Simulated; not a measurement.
# YTl: a trial structure relaxed, part 3 of 3

Aim: relax YTl from this start, hexagonal BN type (P6_3/mmc, No. 194), and see where it ends.

DFT PBE, scalar-relativistic, plane waves, PAW. Earlier steps stand in the parts before.

### 4 Rough relaxation on the coarse mesh

Contents of input.yaml:

```yaml
crystal:
  lattice:
    - [5.3826408446, 0.0, 0.0]
    - [-2.6913204223, 4.6615037108, 0.0]
    - [0.0, 0.0, 6.1476363989]
  atoms:
    - { symbol: "Y", position: [0.3333333333, 0.6666666667, 0.25] }
    - { symbol: "Y", position: [0.6666666667, 0.3333333333, 0.75] }
    - { symbol: Tl, position: [0.3333333333, 0.6666666667, 0.75] }
    - { symbol: Tl, position: [0.6666666667, 0.3333333333, 0.25] }
basis:
  ecutwfc: 420
kpoints:
  mp_grid: { grid: [6, 6, 4] }
hamiltonian:
  xc: pbe
scf:
  occupations: { method: gaussian, width: 0.1 }
  lower_state_search: "off"
output:
  forces: true
  stress: true
  eigenvalues: true
relax:
  adjacent_minimum: "off"
  f_tol: 0.04
  max_steps: 70
  cell: { stress_tol: 0.4 }
```

Started as:

```bash
dft run input.yaml --threads 1 --pin off --max-ram 2560MiB --backend cpu --events-out ev --progress --plain --runs-dir out
```

What it wrote (excerpt; [...] marks lines left out):

```text
Warning: RAYON_NUM_THREADS=1 ignored (pool sized by the plan → 1); use --threads N
[...]
Pseudopotentials: kind: paw
Pseudopotential: Y, paw, valence charge 11, recommended cutoff 420 eV (normal), Y.paw
Pseudopotential: Tl, paw, valence charge 13, recommended cutoff 420 eV (normal), Tl.paw
Functional definition: PBE
[...]
Crystal: 4 atoms, lattice volume = 154.252 Å³
[...]
  cell:  # Å, volume = 154.2516 Å³
    - [5.38264084455882, 0.0, 0.0]
    - [-2.69132042227941, 4.661503710835664, 0.0]
    - [0.0, 0.0, 6.1476363989]
  atoms:
    - { symbol: Y, position: [0.33333333333333337, 0.6666666666666667, 0.25000000000000006] }
    - { symbol: Y, position: [0.6666666666666667, 0.33333333333333337, 0.7500000000000002] }
    - { symbol: Tl, position: [0.33333333333333337, 0.6666666666666667, 0.7500000000000002] }
    - { symbol: Tl, position: [0.6666666666666667, 0.33333333333333337, 0.25000000000000006] }
```

It took 14 s on 1 thread of Arm Neoverse V1, shared host; peak memory 0.41 GiB.

Relaxation path:

```
step  E - E(step 1) (eV/cell)  largest force component (eV/Å)  pressure (GPa)  volume (Å³)
   1                   0.0000                          0.0000            0.07       154.25
   2                   0.0000                          0.0000            0.07       154.25
```

Step 1 is the start. Step 2 repeats the geometry before it on a plane-wave basis chosen anew for that cell, so its energy need not be comparable with the rows above.

|  | before | after | change |
| --- | --- | --- | --- |
| a (Å) | 5.383 | 5.383 | 0.0 % |
| b (Å) | 5.383 | 5.383 | 0.0 % |
| c (Å) | 6.148 | 6.148 | 0.0 % |
| volume (Å³/atom) | 38.56 | 38.56 | 0.0 % |
| shortest distance (Å) | 3.074 | 3.074 | 0.0 % |
| space group (0.01 Å) | P6_3/mmc | P6_3/mmc | same |

Forces and stress were held to the start's 24 operations: a distortion of lower symmetry was not tested.

### 5 Relaxing cell and atoms

Changes to input.yaml since step 4:

```diff
@@ -13,3 +13,3 @@
 kpoints:
-  mp_grid: { grid: [6, 6, 4] }
+  mp_grid: { grid: [12, 12, 8] }
 hamiltonian:
@@ -18,3 +18,2 @@
   occupations: { method: gaussian, width: 0.1 }
-  lower_state_search: "off"
 output:
@@ -25,4 +24,4 @@
   adjacent_minimum: "off"
-  f_tol: 0.04
-  max_steps: 70
-  cell: { stress_tol: 0.4 }
+  f_tol: 0.01
+  max_steps: 80
+  cell: { stress_tol: 0.05 }
```

Started as:

```bash
dft run input.yaml --threads 1 --pin off --max-ram 2560MiB --backend cpu --events-out ev --progress --plain --runs-dir out
```

What it wrote (excerpt; [...] marks lines left out):

```text
Warning: RAYON_NUM_THREADS=1 ignored (pool sized by the plan → 1); use --threads N
[...]
[... 4 set-up lines as earlier in the session ...]
[...]
Crystal: 4 atoms, lattice volume = 154.252 Å³
[...]
  cell:  # Å, volume = 154.5883 Å³
    - [5.379701485271895, 0.0, 3.2216233755696084e-34]
    - [-2.6898507426359477, 4.658958151022338, 1.737197533818064e-34]
    - [3.6794892505636097e-34, 4.415387100676333e-34, 6.167789901771493]
  atoms:
    - { symbol: Y, position: [0.33333333333333326, 0.6666666666666665, 0.25] }
    - { symbol: Y, position: [0.6666666666666665, 0.33333333333333326, 0.75] }
    - { symbol: Tl, position: [0.33333333333333326, 0.6666666666666665, 0.75] }
    - { symbol: Tl, position: [0.6666666666666665, 0.33333333333333326, 0.25] }
```

Wall time 1.8 min (1 thread of Arm Neoverse V1, shared host); peak memory 0.61 GiB.

Step by step:

```
step  E - E(step 1) (eV/cell)  largest force component (eV/Å)  pressure (GPa)  volume (Å³)
   1                   0.0000                          0.0000            0.11       154.25
   2                  -0.0005                          0.0000           -0.05       154.78
   3                  -0.0005                          0.0000            0.00       154.59
   4                  -0.0005                          0.0000            0.00       154.59
```

Step 1 is the start. Step 4 repeats the geometry before it on a plane-wave basis chosen anew for that cell, so its energy need not be comparable with the rows above.

|  | before | after | change |
| --- | --- | --- | --- |
| a (Å) | 5.383 | 5.380 | -0.1 % |
| b (Å) | 5.383 | 5.380 | -0.1 % |
| c (Å) | 6.148 | 6.168 | +0.3 % |
| volume (Å³/atom) | 38.56 | 38.65 | +0.2 % |
| shortest distance (Å) | 3.074 | 3.084 | +0.3 % |
| space group (0.01 Å) | P6_3/mmc | P6_3/mmc | same |

The run keeps the 24 symmetry operations of the start, so it could not have lowered the symmetry.

### 6 Results

What follows sums up all 3 parts. Changes of volume or cell count from the first structure of part 1.

Formation energies count from the elements, computed with the same settings in runs not shown here.

| quantity | value |
| --- | --- |
| cell | a = 5.380 Å, b = 5.380 Å, c = 6.168 Å, α = 90.00°, β = 90.00°, γ = 120.00° |
| space group | P6_3/mmc (No. 194) |
| volume | 38.65 Å³/atom |
| gap on the mesh | none (metal) |
| formation energy from the elements | +0.253 eV/atom |

The space group stayed P6_3/mmc, and from the first guess the volume went from 30.54 to 38.65 Å³/atom. The formation energy of +0.25 eV/atom is positive, so the elements lie lower than this structure; another structure of the compound can lie lower. The runs treat Tl without spin-orbit coupling.
